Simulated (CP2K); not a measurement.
# CH6GeO (SMILES C[O][GeH3]) at BLYP-D3(BJ)/DZVP-MOLOPT-SR-GTH (core potential), part 2 of 2

CP2K 2026.2.

## 3. The doublet cation, same level

Input file molecule.xyz:

```xyz
9

C     -0.461600     0.939500    -0.879600
O     -0.657300    -0.383600    -0.447300
Ge     0.409500    -1.004400     0.834300
H     -1.194400     1.152600    -1.661500
H      0.540900     1.094500    -1.301500
H     -0.607700     1.666800    -0.069200
H      1.870200    -0.939000     0.345100
H     -0.054100    -2.444000     1.070300
H      0.242900    -0.128600     2.092200
```

Input file qs.inp:

```
&GLOBAL
  PROJECT_NAME qs
  RUN_TYPE ENERGY
  PRINT_LEVEL MEDIUM
&END GLOBAL

&FORCE_EVAL
  METHOD QUICKSTEP
  &DFT
    BASIS_SET_FILE_NAME BASIS_MOLOPT
    POTENTIAL_FILE_NAME GTH_POTENTIALS
    CHARGE 1
    MULTIPLICITY 2
    SPIN_POLARIZED T
    ! Quickstep
    &QS
      METHOD GPW
      EPS_DEFAULT 1.0E-10
    &END QS
    ! plane-wave cutoff in Ry
    &MGRID
      CUTOFF 400
      REL_CUTOFF 50
      NGRIDS 4
    &END MGRID
    ! isolated system
    &POISSON
      PERIODIC NONE
      POISSON_SOLVER MULTIPOLE
    &END POISSON
    &SCF
      SCF_GUESS ATOMIC
      EPS_SCF 1.0E-05
      MAX_SCF 40
      &OT
        MINIMIZER DIIS
        PRECONDITIONER FULL_ALL
      &END OT
      &OUTER_SCF
        EPS_SCF 1.0E-05
        MAX_SCF 2
      &END OUTER_SCF
    &END SCF
    &XC
      &XC_FUNCTIONAL BLYP
      &END XC_FUNCTIONAL
      &VDW_POTENTIAL
        POTENTIAL_TYPE PAIR_POTENTIAL
        &PAIR_POTENTIAL
          TYPE DFTD3(BJ)
          PARAMETER_FILE_NAME dftd3.dat
          REFERENCE_FUNCTIONAL BLYP
          R_CUTOFF 15
        &END PAIR_POTENTIAL
      &END VDW_POTENTIAL
    &END XC
    &PRINT
      &MOMENTS
        PERIODIC F
        REFERENCE COM
        MAX_MOMENT 1
      &END MOMENTS
      &MO_CUBES
        NLUMO 2
        NHOMO -1
        WRITE_CUBE F
      &END MO_CUBES
      &HIRSHFELD OFF
      &END HIRSHFELD
    &END PRINT
  &END DFT
  ! structure
  &SUBSYS
    &CELL
      ABC 10.1 11.1 10.8
      PERIODIC NONE
    &END CELL
    &TOPOLOGY
      COORD_FILE_NAME molecule.xyz
      COORD_FILE_FORMAT XYZ
      &CENTER_COORDINATES
      &END CENTER_COORDINATES
    &END TOPOLOGY
    &KIND C
      BASIS_SET DZVP-MOLOPT-SR-GTH-q4
      POTENTIAL GTH-BLYP-q4
    &END KIND
    &KIND O
      BASIS_SET DZVP-MOLOPT-SR-GTH-q6
      POTENTIAL GTH-BLYP-q6
    &END KIND
    &KIND Ge
      BASIS_SET DZVP-MOLOPT-SR-GTH-q4
      POTENTIAL GTH-BLYP-q4
    &END KIND
    &KIND H
      BASIS_SET DZVP-MOLOPT-SR-GTH-q1
      POTENTIAL GTH-BLYP-q1
    &END KIND
  &END SUBSYS
&END FORCE_EVAL
```

The run is started by

```console
$ OMP_NUM_THREADS=1 cp2k.psmp qs.inp > qs.out
```

Standard output:

```text
CP2K| version string:                                       CP2K version 2026.2
 CP2K| Input file name                                                    qs.inp

 GLOBAL| Basis set file name                                        BASIS_MOLOPT
 GLOBAL| Potential file name                                      GTH_POTENTIALS
 GLOBAL| Coordinate file name                                       molecule.xyz
 GLOBAL| Method name                                                        CP2K
 GLOBAL| Project name                                                         qs
 GLOBAL| Run type                                                         ENERGY
 GLOBAL| FFT library                                                       FFTW3
 GLOBAL| Diagonalization library                                       ScaLAPACK
 GLOBAL| Global print level                                               MEDIUM
 GLOBAL| Total number of message passing processes                             1
 GLOBAL| Number of threads for this process                                    1
 GLOBAL| CPU model name                                                  UNKNOWN

 CELL| Volume [angstrom^3]:                                          1210.788000
 CELL| Vector a [angstrom]:      10.100     0.000     0.000   |a| =    10.100000
 CELL| Vector b [angstrom]:       0.000    11.100     0.000   |b| =    11.100000
 CELL| Vector c [angstrom]:       0.000     0.000    10.800   |c| =    10.800000
 CELL| Angle (b,c), alpha [degree]:                                    90.000000
 CELL| Angle (a,c), beta  [degree]:                                    90.000000
 CELL| Angle (a,b), gamma [degree]:                                    90.000000
 CELL| Numerically orthorhombic:                                             YES
 CELL| Periodicity                                                          NONE

 GENERATE|  Preliminary Number of Bonds generated:                             0
 GENERATE|  Achieved consistency in connectivity generation.

 PW_GRID| Information for grid number                                          1
 PW_GRID| Cutoff [a.u.]                                                     25.8
 PW_GRID| spherical cutoff:                                                   NO
 PW_GRID|   Bounds   1              0      49                Points:          50
 PW_GRID|   Bounds   2              0      49                Points:          50
 PW_GRID|   Bounds   3              0      49                Points:          50
 PW_GRID| Volume element (a.u.^3)  0.6537E-01     Volume (a.u.^3)      8170.8025
 PW_GRID| Grid span                                                    HALFSPACE

 DFT| Spin unrestricted (spin-polarized) Kohn-Sham calculation               UKS
 DFT| Multiplicity                                                             2
 DFT| Number of spin states                                                    2
 DFT| Charge                                                                   1
 DFT| Self-interaction correction (SIC)                                       NO
 DFT| Cutoffs: density                                              1.000000E-10
 DFT|          gradient                                             1.000000E-10
 DFT|          tau                                                  1.000000E-10
 DFT|          cutoff_smoothing_range                               0.000000E+00
 DFT| XC density smoothing                                                  NONE
 DFT| XC derivatives                                                          PW

 FUNCTIONAL| BECKE88:
 FUNCTIONAL| LYP:

 vdW POTENTIAL|                                                   Pair Potential
 vdW POTENTIAL|          DFT-D3 (Version 3.1)
 vdW POTENTIAL|          Potential Form: S. Grimme et al, JCP 132: 154104 (2010)
 vdW POTENTIAL|          BJ Damping: S. Grimme et al, JCC 32: 1456 (2011)
 vdW POTENTIAL|          Cutoff Radius [Bohr]:                             28.35
 vdW POTENTIAL|          s6 Scaling Factor:                               1.0000
 vdW POTENTIAL|          a1 Damping Factor:                               0.4298
 vdW POTENTIAL|          s8 Scaling Factor:                               2.6996
 vdW POTENTIAL|          a2 Damping Factor:                               4.2359
 vdW POTENTIAL|          Cutoff for CN calculation:                   0.1000E-05

 QS| Method:                                                                 GPW
 QS| Density plane wave grid type                        NON-SPHERICAL FULLSPACE
 QS| Number of grid levels:                                                    4
 QS| Density cutoff [a.u.]:                                                200.0
 QS| Multi grid cutoff [a.u.]: 1) grid level                               200.0
 QS|                           2) grid level                                66.7
 QS|                           3) grid level                                22.2
 QS|                           4) grid level                                 7.4
 QS| Grid level progression factor:                                          3.0
 QS| Relative density cutoff [a.u.]:                                        25.0
 QS| Interaction thresholds: eps_pgf_orb:                                1.0E-05
 QS|                         eps_filter_matrix:                          0.0E+00
 QS|                         eps_core_charge:                            1.0E-12
 QS|                         eps_rho_gspace:                             1.0E-10
 QS|                         eps_rho_rspace:                             1.0E-10
 QS|                         eps_gvg_rspace:                             1.0E-05
[... 186 lines left out ...]
  Step     Update method      Time    Convergence         Total energy    Change
[... 3 lines left out ...]
  Decoupling Energy:                                               0.0872766878
[... 3 lines left out ...]
  Decoupling Energy:                                               0.0793666732
[... 3 lines left out ...]
  Decoupling Energy:                                               0.0795633633
[... 3 lines left out ...]
  Decoupling Energy:                                               0.0792248115
[... 3 lines left out ...]
  Decoupling Energy:                                               0.0792062027
[... 3 lines left out ...]
  Decoupling Energy:                                               0.0791896664
[... 3 lines left out ...]
  Decoupling Energy:                                               0.0792021433
[... 3 lines left out ...]
  Decoupling Energy:                                               0.0791994586
[... 3 lines left out ...]
  Decoupling Energy:                                               0.0792006481
[... 3 lines left out ...]
  Decoupling Energy:                                               0.0792056347
[... 3 lines left out ...]
  Decoupling Energy:                                               0.0792024183
[... 3 lines left out ...]
  Decoupling Energy:                                               0.0792012550
[... 3 lines left out ...]
  Decoupling Energy:                                               0.0791961718
[... 3 lines left out ...]
  Decoupling Energy:                                               0.0791898521
[... 3 lines left out ...]
  Decoupling Energy:                                               0.0791873885
[... 3 lines left out ...]
  Decoupling Energy:                                               0.0791849941
[... 3 lines left out ...]
  Decoupling Energy:                                               0.0791835830
[... 3 lines left out ...]
  Decoupling Energy:                                               0.0791831436
[... 3 lines left out ...]
  Decoupling Energy:                                               0.0791826514
[... 3 lines left out ...]
  Decoupling Energy:                                               0.0791822003
[... 12 lines left out ...]
  Hartree energy:                                              30.46291479709705
[... 1 line left out ...]
  Dispersion energy:                                           -0.01073306623049
[... 3 lines left out ...]
  outer SCF iter =    1 RMS gradient =   0.80E-04 energy =        -28.7638404181
[... 12 lines left out ...]
  Step     Update method      Time    Convergence         Total energy    Change
  ------------------------------------------------------------------------------
  Decoupling Energy:                                               0.0791819092
     1 OT DIIS     0.15E+00    5.7     0.00025976       -28.7638435533 -3.14E-06
  Decoupling Energy:                                               0.0791808079
     2 OT DIIS     0.15E+00    2.9     0.00018226       -28.7638548038 -1.13E-05
  Decoupling Energy:                                               0.0791776464
     3 OT DIIS     0.15E+00    2.9     0.00003118       -28.7638658308 -1.10E-05
  Decoupling Energy:                                               0.0791783730
     4 OT DIIS     0.15E+00    2.9     0.00001677       -28.7638660323 -2.01E-07
  Decoupling Energy:                                               0.0791788676
     5 OT DIIS     0.15E+00    2.9     0.00000881       -28.7638661108 -7.85E-08

  *** SCF run converged in     5 steps ***

  Electronic density on regular grids:        -19.0000000005       -0.0000000005
  Core density on regular grids:               19.9999999978       -0.0000000022
  Total charge density on r-space grids:        0.9999999973
  Total charge density g-space grids:           0.9999999973

  Overlap energy of the core charge distribution:               0.00000272282540
  Self energy of the core charge distribution:                -71.89186530820979
  Core Hamiltonian energy:                                     20.85088368194769
  Hartree energy:                                              30.46302665248421
  Exchange-correlation energy:                                 -8.17518079360353
  Dispersion energy:                                           -0.01073306623049

  Total energy:                                               -28.76386611078652

  outer SCF iter =    2 RMS gradient =   0.88E-05 energy =        -28.7638661108
  outer SCF loop converged in   2 iterations or   45 steps

  Integrated spin density:                                          1.0000000000
  Integrated absolute spin density:                                 1.1086306649
  Ideal and single determinant S**2 :                    0.750000       0.754415

 !-----------------------------------------------------------------------------!
                     Mulliken Population Analysis

 #  Atom  Element  Kind  Atomic population (alpha,beta) Net charge  Spin moment
       1     C        1         2.008708     1.979524     0.011769     0.029184
       2     O        2         3.386568     2.760457    -0.147026     0.626111
       3     Ge       3         1.754093     1.746530     0.499377     0.007563
[... 5 lines of this table left out ...]
       9     H        4         0.500696     0.396750     0.102553     0.103946
 # Total charge and spin       10.000000     9.000000     1.000000     1.000000

 !-----------------------------------------------------------------------------!

 ELECTRIC/MAGNETIC MOMENTS
  Reference Point [Bohr]              9.16120539     10.02847291     10.56554660
  Charges
    Electronic=    -19.00000000    Core=    20.00000000    Total=     1.00000000
  Dipoles are based on the traditional operator.
  Dipole moment [Debye]
    X=  0.3603428E+00 Y=  0.2814589E+01 Z= -0.9752380E+00  Total=      3.0004744

  Eigenvalues of the occupied subspace spin            1
 ---------------------------------------------
      -1.22179702     -0.86366713     -0.75188602     -0.67596960
      -0.65607796     -0.64265200     -0.55613513     -0.53076428
      -0.52193189     -0.51221558
 Fermi Energy [eV] :  -13.938095

  Eigenvalues of the occupied subspace spin            2
 ---------------------------------------------
      -1.19002803     -0.85471351     -0.74387048     -0.64506746
      -0.63766562     -0.63669668     -0.52867694     -0.52341752
      -0.50613874
 Fermi Energy [eV] :  -13.772735

  Using OT eigensolver for additional unoccupied orbitals spin            1
  Lowest Eigenvalues of the unoccupied subspace spin            1
 -----------------------------------------------------
 OT| Eigensolver reached convergence in 165 iterations
      -0.23161670     -0.13613011

  Using OT eigensolver for additional unoccupied orbitals spin            2
  Lowest Eigenvalues of the unoccupied subspace spin            2
 -----------------------------------------------------
 OT| Eigensolver reached convergence in 115 iterations
      -0.47119384     -0.22680908

 HOMO - LUMO gap [eV] :    7.635484
 HOMO - LUMO gap [eV] :    0.950899

 ENERGY| Total FORCE_EVAL ( QS ) energy [hartree]            -28.763866110786516

 MEMORY| Estimated peak process memory [MiB]                                1191

 -------------------------------------------------------------------------------
 ----                             MULTIGRID INFO                            ----
 -------------------------------------------------------------------------------
 count for grid        1:          16787          cutoff [a.u.]          200.00
 count for grid        2:           7477          cutoff [a.u.]           66.67
 count for grid        3:           4556          cutoff [a.u.]           22.22
 count for grid        4:           1324          cutoff [a.u.]            7.41
 total gridlevel count  :          30144

 -------------------------------------------------------------------------------
 -                                                                             -
 -                                T I M I N G                                  -
 -                                                                             -
 -------------------------------------------------------------------------------
 SUBROUTINE                       CALLS  ASD         SELF TIME        TOTAL TIME
                                MAXIMUM       AVERAGE  MAXIMUM  AVERAGE  MAXIMUM
 CP2K                                 1  1.0    0.183    0.183  131.193  131.193
 qs_energies                          1  2.0    0.000    0.000  130.466  130.466
 scf_env_do_scf                       1  3.0    0.000    0.000  128.500  128.500
 scf_env_do_scf_inner_loop           45  4.0    0.003    0.003  123.596  123.596
 qs_ks_update_qs_env                 47  5.0    0.000    0.000  105.390  105.390
 rebuild_ks_matrix                   45  6.0    0.000    0.000  105.386  105.386
 qs_ks_build_kohn_sham_matrix        45  7.0    0.006    0.006  105.386  105.386
 fft_wrap_pw1pw2                   1496 10.4    0.027    0.027   93.393   93.393
 fft_wrap_pw1pw2_200                950 11.9   10.560   10.560   90.844   90.844
 qs_vxc_create                       45  8.0    0.001    0.001   82.972   82.972
 xc_vxc_pw_create                    45  9.0    0.987    0.987   82.972   82.972
 xc_pw_derive                       540 11.0    0.005    0.005   55.164   55.164
 fft3d_s                           1497 12.4   49.802   49.802   49.812   49.812
 xc_rho_set_and_dset_create          45 10.0    4.185    4.185   41.246   41.246
 xc_pw_divergence                    90 10.0    0.003    0.003   40.098   40.098
 -------------------------------------------------------------------------------

 -------------------------------------------------------------------------------
```

It took 2.2 min on 1 thread of Arm Neoverse V1, shared host; peak memory 1.2 GiB.

## 4. Outcome

What follows sums up all 2 parts.

Level: BLYP-D3(BJ)/DZVP-MOLOPT-SR-GTH (core potential).

```
                                          quantity          value
                      singlet CH6GeO: total energy   -29.10875 Eh
                     singlet CH6GeO: dipole moment         1.39 D
                       singlet CH6GeO: HOMO energy       -5.80 eV
                       singlet CH6GeO: LUMO energy        0.06 eV
                     singlet CH6GeO: HOMO–LUMO gap        5.86 eV
                 singlet CH6GeO: dispersion energy  -28.18 kJ/mol
                      doublet cation: total energy   -28.76387 Eh
doublet cation: HOMO energy (highest over α and β)      -13.77 eV
 doublet cation: LUMO energy (lowest over α and β)      -12.82 eV
                 doublet cation: dispersion energy  -28.18 kJ/mol
                              doublet cation: ⟨S²⟩          0.754
vertical ionisation energy (to the doublet cation)       9.385 eV
```

**Reading.** The vertical ionisation energy comes to 9.38 eV (216 kcal/mol). The negative HOMO energy of the first species, 5.80 eV, lies 3.59 eV below that difference.
